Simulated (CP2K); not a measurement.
# GaAsH4 (SMILES [GaH2][AsH2]): PM6

Aim: the vertical electron affinity of GaAsH4 at PM6, from 2 runs. 

Program for the calculation: CP2K 2026.2.

4 further runs of the same task are left out: 2 that didn't finish, 2 set aside as unsound or not needed.

## (1) The structure to begin with

The species is GaAsH4 (6 atoms), meant as a singlet with charge 0. As SMILES, `[GaH2][AsH2]`. Geometry: a GFN2-xTB relaxation, a rough one for these elements and not checked as a minimum.

Bond lengths: Ga1–As2 2.424 Å, Ga1–H3 1.610 Å, Ga1–H4 1.609 Å, As2–H5 1.509 Å, As2–H6 1.513 Å. Angles: Ga1–As2–H5 86.7°, Ga1–As2–H6 86.8°, As2–Ga1–H3 124.5°, As2–Ga1–H4 128.6°, H5–As2–H6 89.0°, H3–Ga1–H4 106.9°.

## (2) Energy and gradient at PM6

mol.inp

```
&force_eval
 method Quickstep
 &dft
  &qs
   method PM6
   eps_default 1.0E-10
   &se
    &coulomb
     cutoff [angstrom] 50
     rc_range [angstrom] 0
    &end
    &exchange
     cutoff [angstrom] 50
     rc_range [angstrom] 0
    &end
   &end
  &end
  &poisson
   periodic NONE
   poisson_solver ANALYTIC
  &end
  &scf
   scf_guess ATOMIC
   eps_scf 1.0E-06
   max_scf 40
   &ot
    minimizer DIIS
    preconditioner FULL_ALL
   &end
   &outer_scf
    eps_scf 1.0E-06
    max_scf 8
   &end
  &end
  &print
   &moments
    periodic F
    reference COM
    max_moment 1
   &end
   &mo_cubes
    nlumo 3
    nhomo -1
    write_cube F
   &end
   &hirshfeld OFF
   &end
  &end
 &end
 &subsys
  &cell
   abc 11.4 11.6 10.1
   periodic NONE
  &end
  &coord
   Ga    -0.464760    -0.770390    -0.271560
   As     0.369240     1.500550    -0.427600
   H      0.116920    -1.888760     0.729810
   H     -1.665560    -1.457060    -1.093730
   H      1.693460     0.952870     0.046150
   H     -0.049290     1.662800     1.016930
  &end
  &topology
   &center_coordinates
   &end
  &end
 &end
 &print
  &forces ON
  &end
 &end
&end

&global
 project mol
 run_type ENERGY_FORCE
 print_level MEDIUM
&end
```

Launch:

```console
OMP_NUM_THREADS=1 cp2k.psmp mol.inp > mol.out
```

The program printed:

```text
CP2K| version string:                                       CP2K version 2026.2
[...]
 GLOBAL| Method name                                                        CP2K
[...]
 GLOBAL| Run type                                                   ENERGY_FORCE
[...]
                             - Atoms:                                          6
[...]
                             - Spherical basis functions:                     17
[...]
 Number of electrons:                                                         12
[...]
     1 OT DIIS     0.15E+00    0.0     0.34077155        -6.6160859128 -6.62E+00
[...]
     5 OT DIIS     0.15E+00    0.0     0.00000073        -8.7838038257 -1.96E-10
  *** SCF run converged in     5 steps ***
  Core-core repulsion energy [eV]:                            288.94860519459229
  Core Hamiltonian energy [eV]:                              -355.25344145050002
  Two-electron integral energy [eV]:                         -345.42924273154961
  Electronic energy [eV]:                                    -527.96806281627482
  Total energy [eV]:                                         -239.01945762168245
  Atomic reference energy [eV]:                               240.11171420095465
  Heat of formation [kcal/mol]:                                25.18803708665619
[...]
 SE_DIPOLE| Moment [Debye]         -0.70796135      -0.60386363      -0.94029440
 SE_DIPOLE| Derivative [a.u.]       0.00000000       0.00000000       0.00000000
 *** WARNING in qs_scf_post_se.F:140 :: Printing of MO cube files not ***
 *** implemented for Semi-Empirical method.                           ***
 ENERGY| Total FORCE_EVAL ( QS ) energy [hartree]             -8.783803825708569
 FORCES| Atomic forces [hartree/bohr]
 FORCES|   Atom     x               y               z               |f|
 FORCES|      1 -2.28520488E-02 -5.12020401E-02 -1.70772218E-03   5.60961796E-02
 FORCES|      2 -2.95287334E-03 -1.49859504E-02  4.13645335E-03   1.58242983E-02
 FORCES|      3 -9.24998803E-03  2.83332856E-02 -2.04812220E-02   3.61637637E-02
 FORCES|      4  2.57547871E-02  2.04570034E-02  1.56350435E-02   3.64177516E-02
 FORCES|      5  1.42651133E-02  6.77653312E-03 -3.21794869E-03   1.61173836E-02
 FORCES|      6 -4.96499023E-03  1.06211683E-02  5.63539598E-03   1.30083832E-02
 FORCES| Sum     5.55111512E-17  4.68375339E-17  1.04083409E-16
 FORCES| Total atomic force                                       1.26919653E-16
[...]
```

Wall time 0.95 s (1 thread of Arm Neoverse N1, shared host); peak memory 0.14 GiB.

## (3) The doublet anion at the same level

mol.inp

```
&GLOBAL
   PROJECT mol
   RUN_TYPE ENERGY_FORCE
   PRINT_LEVEL MEDIUM
&END GLOBAL

&FORCE_EVAL
   METHOD Quickstep
   &DFT
      CHARGE -1
      MULTIPLICITY 2
      UNRESTRICTED_KOHN_SHAM T
      &QS
         METHOD PM6
         EPS_DEFAULT 1.0E-10
         &SE
            &COULOMB
               CUTOFF [angstrom] 50
               RC_RANGE [angstrom] 0
            &END COULOMB
            &EXCHANGE
               CUTOFF [angstrom] 50
               RC_RANGE [angstrom] 0
            &END EXCHANGE
         &END SE
      &END QS
      &POISSON
         PERIODIC NONE
         POISSON_SOLVER ANALYTIC
      &END POISSON
      &SCF
         SCF_GUESS ATOMIC
         EPS_SCF 1.0E-06
         MAX_SCF 80
         ADDED_MOS 4
         &DIAGONALIZATION
            ALGORITHM STANDARD
         &END DIAGONALIZATION
         &MIXING
            METHOD DIRECT_P_MIXING
            ALPHA 0.4
         &END MIXING
      &END SCF
      &PRINT
         &MOMENTS
            PERIODIC F
            REFERENCE COM
            MAX_MOMENT 1
         &END MOMENTS
         &MO ON
            ENERGIES T
            OCCUPATION_NUMBERS T
            NDIGITS 6
            &EACH
               QS_SCF 0
            &END EACH
            ADD_LAST NUMERIC
         &END MO
         &HIRSHFELD OFF
         &END HIRSHFELD
      &END PRINT
   &END DFT
   &SUBSYS
      &CELL
         ABC 11.4 11.6 10.1
         PERIODIC NONE
      &END CELL
      &COORD
         Ga    -0.464760    -0.770390    -0.271560
         As     0.369240     1.500550    -0.427600
         H      0.116920    -1.888760     0.729810
         H     -1.665560    -1.457060    -1.093730
         H      1.693460     0.952870     0.046150
         H     -0.049290     1.662800     1.016930
      &END COORD
      &TOPOLOGY
         &CENTER_COORDINATES
         &END CENTER_COORDINATES
      &END TOPOLOGY
   &END SUBSYS
   &PRINT
      &FORCES ON
      &END FORCES
   &END PRINT
&END FORCE_EVAL
```

Launch:

```console
OMP_NUM_THREADS=1 cp2k.psmp mol.inp > mol.out
```

The program printed:

```text
CP2K| version string:                                       CP2K version 2026.2
[...]
 GLOBAL| Method name                                                        CP2K
[...]
 GLOBAL| Run type                                                   ENERGY_FORCE
[...]
                             - Atoms:                                          6
[...]
                             - Spherical basis functions:                     17
[...]
 Number of electrons:                                                          7
[...]
     1 P_Mix/Diag. 0.40E+00    0.0     0.47511466        -5.4518754587 -5.45E+00
[...]
    19 DIIS/Diag.  0.33E-06    0.0     0.00000082        -8.8115344442 -5.27E-12
  *** SCF run converged in    19 steps ***
  Core-core repulsion energy [eV]:                            288.94860519459229
  Core Hamiltonian energy [eV]:                              -377.68242878236396
  Two-electron integral energy [eV]:                         -302.08044507483322
  Electronic energy [eV]:                                    -528.72265131978054
  Total energy [eV]:                                         -239.77404612518828
  Atomic reference energy [eV]:                               240.11171420095465
  Heat of formation [kcal/mol]:                                 7.78681142946312
[...]
 SE_DIPOLE| Moment [Debye]         -1.95811504      -4.09526098      -0.49590859
 SE_DIPOLE| Derivative [a.u.]       0.00000000       0.00000000       0.00000000
 ENERGY| Total FORCE_EVAL ( QS ) energy [hartree]             -8.811534444157026
 FORCES| Atomic forces [hartree/bohr]
 FORCES|   Atom     x               y               z               |f|
 FORCES|      1 -2.75419621E-02 -6.22430545E-02 -2.91659507E-03   6.81268232E-02
 FORCES|      2 -5.85008057E-03 -2.33733662E-02  6.23261066E-03   2.48874090E-02
 FORCES|      3 -1.15903899E-02  3.66724488E-02 -2.63113421E-02   4.65992743E-02
 FORCES|      4  3.33182306E-02  2.60907261E-02  1.96805499E-02   4.66707030E-02
 FORCES|      5  1.53947061E-02  8.17515518E-03 -3.23646653E-03   1.77286450E-02
 FORCES|      6 -3.73050415E-03  1.46780906E-02  6.55124321E-03   1.65009634E-02
 FORCES| Sum     2.77555756E-17 -3.46944695E-17 -4.16333634E-17
 FORCES| Total atomic force                                       6.08885469E-17
[...]
```

It took 0.5 s on 1 thread of Arm Neoverse N1, shared host; peak memory 0.14 GiB.

## (4) What came out

Level: PM6.

| quantity | value |
| --- | --- |
| singlet GaAsH4: total energy | -8.78380 Eh |
| singlet GaAsH4: dipole moment | 1.32 D |
| singlet GaAsH4: heat of formation at this unrelaxed shape | 25.2 kcal/mol |
| singlet GaAsH4: largest force on an atom | 2.885 eV/Å |
| doublet anion: total energy | -8.81153 Eh |
| doublet anion: HOMO energy (highest over α and β) | -0.97 eV |
| doublet anion: LUMO energy (lowest over α and β) | 5.12 eV |
| doublet anion: heat of formation at this unrelaxed shape | 7.8 kcal/mol |
| doublet anion: largest force on an atom | 3.503 eV/Å |
| vertical electron affinity (to the doublet anion) | 0.755 eV |

In words: At fixed nuclei the extra electron is bound by 0.75 eV (72.8 kJ/mol). The largest force (singlet GaAsH4) is 2.88 eV/Å: the shape isn't a stationary point for this species at this level. A minimal valence basis can't be trusted even for the sign of an electron affinity.
